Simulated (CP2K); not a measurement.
# C2H3AlF2 (SMILES C=[CH][Al]([F])[F]) at B3LYP/6-31G(d) (spherical functions)

Aim: the energy change on altering one bond length of C2H3AlF2 at B3LYP/6-31G* (spherical functions), from 2 runs. 

Program for the calculation: CP2K 2026.2.

3 further runs of the same task are left out: 3 set aside as unsound or not needed. Runs told in other sessions of the task aren't counted.

## Step 1: Starting point

The species is C2H3AlF2 (8 atoms), meant as a singlet with charge 0. As SMILES, `C=[CH][Al]([F])[F]`. Geometry: relaxed at PBE0-D4/def2-TZVP.

Bond lengths: C1–C2 1.335 Å, C2–Al3 1.916 Å, Al3–F4 1.642 Å, Al3–F5 1.643 Å, C1–H6 1.087 Å, C1–H7 1.088 Å, C2–H8 1.089 Å. Angles: C1–C2–Al3 120.5°, C2–Al3–F4 122.8°, C2–Al3–F5 119.7°, F4–Al3–F5 117.5°, C1–C2–H8 117.7°, Al3–C2–H8 121.8°, C2–C1–H6 122.1°, C2–C1–H7 122.3°, H6–C1–H7 115.6°.

## Step 2: A single-point energy at B3LYP/6-31G(d) (spherical functions)

The input, gas.inp:

```
&GLOBAL
   PROJECT gas
   RUN_TYPE ENERGY
   PRINT_LEVEL MEDIUM
&END GLOBAL

&FORCE_EVAL
   METHOD QUICKSTEP
   &DFT
      BASIS_SET_FILE_NAME ./6_31gs.basis
      POTENTIAL_FILE_NAME POTENTIAL
      CHARGE 0
      MULTIPLICITY 1
      &QS
         METHOD GAPW
         EPS_DEFAULT 1.0E-10
      &END QS
      &MGRID
         CUTOFF 280
         REL_CUTOFF 50
         NGRIDS 4
      &END MGRID
      &POISSON
         PERIODIC NONE
         POISSON_SOLVER MULTIPOLE
      &END POISSON
      &SCF
         SCF_GUESS ATOMIC
         EPS_SCF 1.0E-07
         MAX_SCF 80
         ADDED_MOS 3
         &DIAGONALIZATION
            ALGORITHM STANDARD
         &END DIAGONALIZATION
         &MIXING
            METHOD DIRECT_P_MIXING
            ALPHA 0.4
         &END MIXING
      &END SCF
      &XC
         &XC_FUNCTIONAL
            &HYB_GGA_XC_B3LYP
            &END HYB_GGA_XC_B3LYP
         &END XC_FUNCTIONAL
         &HF
            FRACTION 0.2
            &SCREENING
               EPS_SCHWARZ 1.0E-10
               SCREEN_ON_INITIAL_P F
            &END SCREENING
            &INTERACTION_POTENTIAL
               POTENTIAL_TYPE COULOMB
            &END INTERACTION_POTENTIAL
            &MEMORY
               MAX_MEMORY 1050
            &END MEMORY
         &END HF
      &END XC
      &PRINT
         &MOMENTS
            PERIODIC F
            REFERENCE COM
            MAX_MOMENT 1
         &END MOMENTS
         &MO ON
            ENERGIES T
            OCCUPATION_NUMBERS T
            NDIGITS 6
            &EACH
               QS_SCF 0
            &END EACH
            ADD_LAST NUMERIC
         &END MO
         &LOWDIN ON
         &END LOWDIN
         &HIRSHFELD OFF
         &END HIRSHFELD
         &MO_MOLDEN ON
            NDIGITS 8
         &END MO_MOLDEN
      &END PRINT
   &END DFT
   &SUBSYS
      &CELL
         ABC [angstrom] 9.1 10.2 12
         PERIODIC NONE
      &END CELL
      &COORD
         C      0.445300     0.001300     1.323800
         C     -0.228200    -0.569400     0.322600
         Al    -0.280600     0.251400    -1.407900
         F     -1.090500    -0.401900    -2.677800
         F      0.509600     1.669800    -1.660300
         H      0.981300     0.938700     1.198400
         H      0.494600    -0.438800     2.317600
         H     -0.739400    -1.508200     0.528100
      &END COORD
      &TOPOLOGY
         &CENTER_COORDINATES
         &END CENTER_COORDINATES
      &END TOPOLOGY
      &KIND C
         BASIS_SET 6-31Gs
         POTENTIAL ALL
         LEBEDEV_GRID 194
         RADIAL_GRID 100
      &END KIND
      &KIND Al
         BASIS_SET 6-31Gs
         POTENTIAL ALL
         LEBEDEV_GRID 194
         RADIAL_GRID 100
      &END KIND
      &KIND F
         BASIS_SET 6-31Gs
         POTENTIAL ALL
         LEBEDEV_GRID 194
         RADIAL_GRID 100
      &END KIND
      &KIND H
         BASIS_SET 6-31Gs
         POTENTIAL ALL
         LEBEDEV_GRID 194
         RADIAL_GRID 100
      &END KIND
   &END SUBSYS
&END FORCE_EVAL
```

Started as:

```bash
$ OMP_NUM_THREADS=1 cp2k.psmp -i gas.inp -o gas.out
```

Output:

```text
CP2K| version string:                                       CP2K version 2026.2
[...]
 GLOBAL| Method name                                                        CP2K
[...]
 GLOBAL| Run type                                                         ENERGY
[...]
 DFT| Spin restricted Kohn-Sham (RKS) calculation                            RKS
 DFT| Multiplicity                                                             1
[...]
 DFT| Charge                                                                   0
[...]
 FUNCTIONAL| HYB_GGA_XC_B3LYP:
[...]
 QS| Method:                                                                GAPW
[...]
 QS| Density cutoff [a.u.]:                                                140.0
[...]
 QS| Relative density cutoff [a.u.]:                                        25.0
[...]
                             - Atoms:                                          8
[...]
                             - Spherical basis functions:                     80
[...]
 Number of electrons:                                                         46
[...]
     1 P_Mix/Diag. 0.40E+00    4.0     0.68676567      -520.5817113155 -5.21E+02
[...]
    16 DIIS/Diag.  0.97E-07    1.5     0.00000004      -520.2552997366 -6.82E-13
  *** SCF run converged in    16 steps ***
[...]
  Overlap energy of the core charge distribution:               0.00000734996980
  Self energy of the core charge distribution:               -377.52596072827458
  Core Hamiltonian energy:                                   -155.24410066722021
  Hartree energy:                                              92.76962300018201
  Exchange-correlation energy:                                -13.66326287297494
  Hartree-Fock Exchange energy:                                -9.97481031762873
[...]
                     Mulliken Population Analysis
 #  Atom  Element  Kind  Atomic population                           Net charge
       1     C        1          6.293068                             -0.293068
       2     C        1          6.270613                             -0.270613
       3     Al       2         11.991973                              1.008027
       4     F        3          9.455708                             -0.455708
       5     F        3          9.457992                             -0.457992
       6     H        4          0.835431                              0.164569
       7     H        4          0.847207                              0.152793
       8     H        4          0.848008                              0.151992
 # Total charge                             46.000000                 -0.000000
[...]
  Dipole moment [Debye]
    X=  0.2101122E+00 Y= -0.7845239E+00 Z=  0.2137323E+01  Total=      2.2864324
 ENERGY| Total FORCE_EVAL ( QS ) energy [hartree]           -520.255299736613097
[...]
```

Wall time 29 s (1 thread of Intel Xeon 6975P-C (Granite Rapids), shared host); peak memory 0.69 GiB.

## Step 3: The distorted shape

The input, mol.inp:

```
&GLOBAL
  PROJECT mol
  RUN_TYPE ENERGY
  PRINT_LEVEL MEDIUM
&END GLOBAL

&FORCE_EVAL
  METHOD QUICKSTEP
  &DFT
    BASIS_SET_FILE_NAME ./6_31gs.basis
    POTENTIAL_FILE_NAME POTENTIAL
    &QS
      METHOD GAPW
      EPS_DEFAULT 1.0E-10
    &END QS
    ! real-space grids
    &MGRID
      CUTOFF 280
      REL_CUTOFF 50
      NGRIDS 4
    &END MGRID
    ! isolated system
    &POISSON
      PERIODIC NONE
      POISSON_SOLVER MULTIPOLE
    &END POISSON
    &SCF
      SCF_GUESS ATOMIC
      EPS_SCF 1.0E-07
      MAX_SCF 150
      ADDED_MOS 10
      &DIAGONALIZATION
        ALGORITHM STANDARD
      &END DIAGONALIZATION
      &MIXING
        METHOD DIRECT_P_MIXING
        ALPHA 0.4
      &END MIXING
    &END SCF
    ! functional
    &XC
      &XC_FUNCTIONAL
        &HYB_GGA_XC_B3LYP
        &END HYB_GGA_XC_B3LYP
      &END XC_FUNCTIONAL
      ! exact exchange
      &HF
        FRACTION 0.2
        &SCREENING
          EPS_SCHWARZ 1.0E-10
        &END SCREENING
        &MEMORY
          MAX_MEMORY 1050
        &END MEMORY
      &END HF
    &END XC
    ! extra output
    &PRINT
      &MOMENTS
        PERIODIC F
        REFERENCE COM
        MAX_MOMENT 1
      &END MOMENTS
      &MO ON
        ENERGIES T
        OCCUPATION_NUMBERS T
        NDIGITS 6
        &EACH
          QS_SCF 0
        &END EACH
        ADD_LAST NUMERIC
      &END MO
      &LOWDIN ON
      &END LOWDIN
      &HIRSHFELD OFF
      &END HIRSHFELD
    &END PRINT
  &END DFT
  ! structure
  &SUBSYS
    ! box in angstrom
    &CELL
      ABC 9.3 10.2 12
      PERIODIC NONE
    &END CELL
    &COORD
      SCALED T
      C    0.53934457   0.49220588   0.62532500
      C    0.46692522   0.43625490   0.54189167
      Al   0.46129081   0.51672549   0.39768333
      F    0.37420478   0.45267647   0.29185833
      F    0.54625855   0.65578431   0.37665000
      H    0.62579522   0.63005735   0.60965017
      H    0.54464565   0.44905882   0.70814167
      H    0.41195747   0.34421569   0.55901667
    &END COORD
    &KIND C
      BASIS_SET 6-31Gs
      POTENTIAL ALL
      LEBEDEV_GRID 194
      RADIAL_GRID 100
    &END KIND
    &KIND Al
      BASIS_SET 6-31Gs
      POTENTIAL ALL
      LEBEDEV_GRID 194
      RADIAL_GRID 100
    &END KIND
    &KIND F
      BASIS_SET 6-31Gs
      POTENTIAL ALL
      LEBEDEV_GRID 194
      RADIAL_GRID 100
    &END KIND
    &KIND H
      BASIS_SET 6-31Gs
      POTENTIAL ALL
      LEBEDEV_GRID 194
      RADIAL_GRID 100
    &END KIND
  &END SUBSYS
&END FORCE_EVAL
```

Started as:

```bash
$ OMP_NUM_THREADS=1 cp2k.psmp -i mol.inp -o mol.out
```

Output:

```text
CP2K| version string:                                       CP2K version 2026.2
[...]
 GLOBAL| Method name                                                        CP2K
[...]
 GLOBAL| Run type                                                         ENERGY
[...]
 DFT| Spin restricted Kohn-Sham (RKS) calculation                            RKS
 DFT| Multiplicity                                                             1
[...]
 DFT| Charge                                                                   0
[...]
 FUNCTIONAL| HYB_GGA_XC_B3LYP:
[...]
 QS| Method:                                                                GAPW
[...]
 QS| Density cutoff [a.u.]:                                                140.0
[...]
 QS| Relative density cutoff [a.u.]:                                        25.0
[...]
                             - Atoms:                                          8
[...]
                             - Spherical basis functions:                     80
[...]
 Number of electrons:                                                         46
[...]
     1 P_Mix/Diag. 0.40E+00    4.0     0.68705733      -520.4101271895 -5.20E+02
[...]
    15 DIIS/Diag.  0.33E-06    1.5     0.00000008      -520.1793018187  2.27E-13
  *** SCF run converged in    15 steps ***
[...]
  Overlap energy of the core charge distribution:               0.00000640358084
  Self energy of the core charge distribution:               -377.52596072827458
  Core Hamiltonian energy:                                   -155.56261742832717
  Hartree energy:                                              93.06430884217600
  Exchange-correlation energy:                                -13.56097325976266
  Hartree-Fock Exchange energy:                                -9.94349410372517
[...]
                     Mulliken Population Analysis
 #  Atom  Element  Kind  Atomic population                           Net charge
       1     C        1          6.214237                             -0.214237
       2     C        1          6.289062                             -0.289062
       3     Al       2         11.970618                              1.029382
       4     F        3          9.454595                             -0.454595
       5     F        3          9.455549                             -0.455549
       6     H        4          0.944804                              0.055196
       7     H        4          0.836828                              0.163172
       8     H        4          0.834306                              0.165694
 # Total charge                             46.000000                  0.000000
[...]
  Dipole moment [Debye]
    X= -0.7621130E-01 Y= -0.1197232E+01 Z=  0.2045922E+01  Total=      2.3717023
 ENERGY| Total FORCE_EVAL ( QS ) energy [hartree]           -520.179301818716453
[...]
```

It took 27 s on 1 thread of Intel Xeon 6975P-C (Granite Rapids), shared host; peak memory 0.7 GiB.

## Step 4: Summary of results

At B3LYP/6-31G* (spherical functions):

| quantity | value |
| --- | --- |
| first shape: total energy | -520.25530 Eh |
| first shape: dipole moment | 2.29 D |
| first shape: HOMO energy | -7.97 eV |
| first shape: LUMO energy | -1.17 eV |
| first shape: HOMO–LUMO gap | 6.81 eV |
| distorted shape: total energy | -520.17930 Eh |
| distorted shape: dipole moment | 2.37 D |
| distorted shape: HOMO energy | -8.11 eV |
| distorted shape: LUMO energy | -1.22 eV |
| distorted shape: HOMO–LUMO gap | 6.89 eV |
| energy change with the C1–H6 bond stretched from 1.087 to 1.631 Å | 2.068 eV |

**Reading.** With the C1–H6 bond stretched from 1.087 to 1.631 Å the energy rises by 2.07 eV (48 kcal/mol). The first shape isn't relaxed at this level, so the change isn't measured from a minimum.
